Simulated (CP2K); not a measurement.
# C3H7I (SMILES CCCI): PM6

What is the vertical ionisation energy of C3H7I at PM6? 

The calculation is run with CP2K 2026.2.

4 further runs of the same task are left out: 2 that didn't finish, 2 set aside as unsound or not needed.

### Step 1. The structure to begin with

C3H7I: 11 atoms, total charge 0, spin state singlet. SMILES: `CCCI`. The shape is that of a PBE0-D4/def2-TZVP optimisation. This is one conformer, not always the lowest.

Bond lengths: C1–C2 1.517 Å, C2–C3 1.510 Å, C3–I4 2.153 Å, C1–H5 1.092 Å, C1–H6 1.092 Å, C1–H7 1.094 Å, C2–H8 1.094 Å, C2–H9 1.098 Å, C3–H10 1.089 Å, C3–H11 1.087 Å. Some angles: C1–C2–C3 114.5°, C2–C3–I4 113.1°, C1–C2–H8 110.4°, C1–C2–H9 109.5°, C3–C2–H8 109.5°, C3–C2–H9 106.4°, C2–C1–H5 110.9°, C2–C1–H6 111.1°, C2–C1–H7 111.1°, C2–C3–H10 112.4°.

### Step 2. The energy at PM6

The input, molecule.xyz:

```xyz
11

C     -0.125200     1.299500    -0.133500
C      0.263600    -0.096100    -0.582400
C      0.133400    -1.155500     0.486200
I     -1.903200    -1.498100     1.094200
H      0.037200     2.024800    -0.933000
H     -1.178800     1.342200     0.150800
H      0.467000     1.614400     0.730200
H     -0.318100    -0.389200    -1.461100
H      1.316300    -0.099900    -0.895100
H      0.654300    -0.885400     1.403800
H      0.478900    -2.129600     0.148100
```

The input, job.inp:

```
&GLOBAL
 PROJECT_NAME job
 RUN_TYPE ENERGY
 PRINT_LEVEL MEDIUM
&END GLOBAL

&FORCE_EVAL
 METHOD Quickstep
 &DFT
  &QS
   METHOD PM6
   EPS_DEFAULT 1.0E-10
   &SE
    &COULOMB
     CUTOFF [angstrom] 50
     RC_RANGE [angstrom] 0
    &END COULOMB
    &EXCHANGE
     CUTOFF [angstrom] 50
     RC_RANGE [angstrom] 0
    &END EXCHANGE
   &END SE
  &END QS
  &POISSON
   PERIODIC NONE
   POISSON_SOLVER ANALYTIC
  &END POISSON
  &SCF
   SCF_GUESS ATOMIC
   EPS_SCF 1.0E-07
   MAX_SCF 80
   ADDED_MOS 8
   &DIAGONALIZATION
    ALGORITHM STANDARD
   &END DIAGONALIZATION
   &MIXING
    METHOD DIRECT_P_MIXING
    ALPHA 0.4
   &END MIXING
  &END SCF
  &PRINT
   &MOMENTS
    PERIODIC F
    REFERENCE COM
    MAX_MOMENT 1
   &END MOMENTS
   &MO ON
    ENERGIES T
    OCCUPATION_NUMBERS T
    NDIGITS 6
    &EACH
     QS_SCF 0
    &END EACH
    ADD_LAST NUMERIC
   &END MO
   &HIRSHFELD OFF
   &END HIRSHFELD
  &END PRINT
 &END DFT
 &SUBSYS
  &CELL
   ABC 13.2 14.2 12.9
   PERIODIC NONE
  &END CELL
  &TOPOLOGY
   COORD_FILE_NAME molecule.xyz
   COORD_FILE_FORMAT XYZ
   &CENTER_COORDINATES
   &END CENTER_COORDINATES
  &END TOPOLOGY
 &END SUBSYS
&END FORCE_EVAL
```

The run is started by

```bash
$ OMP_NUM_THREADS=1 cp2k.psmp -i job.inp > job.out 2>&1
```

Standard output:

```text
CP2K| version string:                                       CP2K version 2026.2
[...]
 GLOBAL| Method name                                                        CP2K
[...]
 GLOBAL| Run type                                                         ENERGY
[...]
                             - Atoms:                                         11
[...]
                             - Spherical basis functions:                     28
[...]
 Number of electrons:                                                         26
[...]
     1 P_Mix/Diag. 0.40E+00    0.0     0.80868659       -19.9556306697 -2.00E+01
[...]
    20 DIIS/Diag.  0.65E-07    0.0     0.00000008       -26.1563277132 -2.20E-13
  *** SCF run converged in    20 steps ***
  Core-core repulsion energy [eV]:                           1632.76052092288478
  Core Hamiltonian energy [eV]:                             -1141.37891300397541
  Two-electron integral energy [eV]:                        -2406.26296319955918
  Electronic energy [eV]:                                   -2344.51039460375478
  Total energy [eV]:                                         -711.74987368087000
  Atomic reference energy [eV]:                               711.61567097972909
  Heat of formation [kcal/mol]:                                -3.09478805402850
[...]
 SE_DIPOLE| Moment [Debye]         -1.54101556      -0.49091126       0.57278934
 SE_DIPOLE| Derivative [a.u.]       0.00000000       0.00000000       0.00000000
 ENERGY| Total FORCE_EVAL ( QS ) energy [hartree]            -26.156327713167052
[...]
```

It took 0.22 s on 1 thread of Arm Neoverse V2, shared host.

### Step 3. The doublet cation, same level

molecule.xyz is that of step 2.

The input, qs.inp:

```
&GLOBAL
    PROJECT qs
    RUN_TYPE ENERGY
    PRINT_LEVEL MEDIUM
&END
&FORCE_EVAL
    METHOD QUICKSTEP
    &DFT
        CHARGE 1
        MULTIPLICITY 2
        SPIN_POLARIZED T
        &QS
            METHOD PM6
            EPS_DEFAULT 1.0E-10
            &SE
                &COULOMB
                    CUTOFF [angstrom] 50
                    RC_RANGE [angstrom] 0
                &END
                &EXCHANGE
                    CUTOFF [angstrom] 50
                    RC_RANGE [angstrom] 0
                &END
            &END
        &END
        # no periodic images
        &POISSON
            PERIODIC NONE
            POISSON_SOLVER ANALYTIC
        &END
        # SCF settings
        &SCF
            SCF_GUESS ATOMIC
            EPS_SCF 1.0E-07
            MAX_SCF 80
            ADDED_MOS 8
            &DIAGONALIZATION
                ALGORITHM STANDARD
            &END
            &MIXING
                METHOD DIRECT_P_MIXING
                ALPHA 0.4
            &END
        &END
        &PRINT
            &MOMENTS
                PERIODIC F
                REFERENCE COM
                MAX_MOMENT 1
            &END
            &MO ON
                ENERGIES T
                OCCUPATION_NUMBERS T
                NDIGITS 6
                &EACH
                    QS_SCF 0
                &END
                ADD_LAST NUMERIC
            &END
            &HIRSHFELD OFF
            &END
        &END
    &END
    # atoms, cell and kinds
    &SUBSYS
        # vacuum box
        &CELL
            ABC 13.2 14.2 12.9
            PERIODIC NONE
        &END
        &TOPOLOGY
            COORD_FILE_NAME molecule.xyz
            COORD_FILE_FORMAT XYZ
            &CENTER_COORDINATES
            &END
        &END
    &END
&END
```

The run is started by

```bash
$ OMP_NUM_THREADS=1 cp2k.psmp -i qs.inp > qs.out 2>&1
```

Standard output:

```text
CP2K| version string:                                       CP2K version 2026.2
[...]
 GLOBAL| Method name                                                        CP2K
[...]
 GLOBAL| Run type                                                         ENERGY
[...]
                             - Atoms:                                         11
[...]
                             - Spherical basis functions:                     28
[...]
 Number of electrons:                                                         13
[...]
     1 P_Mix/Diag. 0.40E+00    0.0     0.39484181       -20.3260528638 -2.03E+01
[...]
    65 DIIS/Diag.  0.44E-07    0.0     0.00000006       -25.8151646991  0.00E+00
  *** SCF run converged in    65 steps ***
  Core-core repulsion energy [eV]:                           1632.76052092288478
  Core Hamiltonian energy [eV]:                             -1094.83139103637404
  Two-electron integral energy [eV]:                        -2480.79097166802694
  Electronic energy [eV]:                                   -2335.22687687038751
  Total energy [eV]:                                         -702.46635594750251
  Atomic reference energy [eV]:                               711.61567097972909
  Heat of formation [kcal/mol]:                               210.98823364633179
[...]
 SE_DIPOLE| Moment [Debye]         -1.99418555       0.24416453       0.35684997
 SE_DIPOLE| Derivative [a.u.]       0.00000000       0.00000000       0.00000000
 ENERGY| Total FORCE_EVAL ( QS ) energy [hartree]            -25.815164699102603
[...]
```

Wall time 0.32 s (1 thread of Arm Neoverse V2, shared host).

### Step 4. What came out

At PM6:

```
                                          quantity           value
                       singlet C3H7I: total energy    -26.15633 Eh
                      singlet C3H7I: dipole moment          1.72 D
                        singlet C3H7I: HOMO energy        -9.68 eV
                        singlet C3H7I: LUMO energy        -0.69 eV
                      singlet C3H7I: HOMO–LUMO gap         9.00 eV
                  singlet C3H7I: heat of formation   -3.1 kcal/mol
                      doublet cation: total energy    -25.81516 Eh
doublet cation: HOMO energy (highest over α and β)       -15.75 eV
 doublet cation: LUMO energy (lowest over α and β)        -8.82 eV
                 doublet cation: heat of formation  211.0 kcal/mol
vertical ionisation energy (to the doublet cation)        9.284 eV
```

Removing an electron at fixed nuclei costs 9.28 eV (214 kcal/mol).
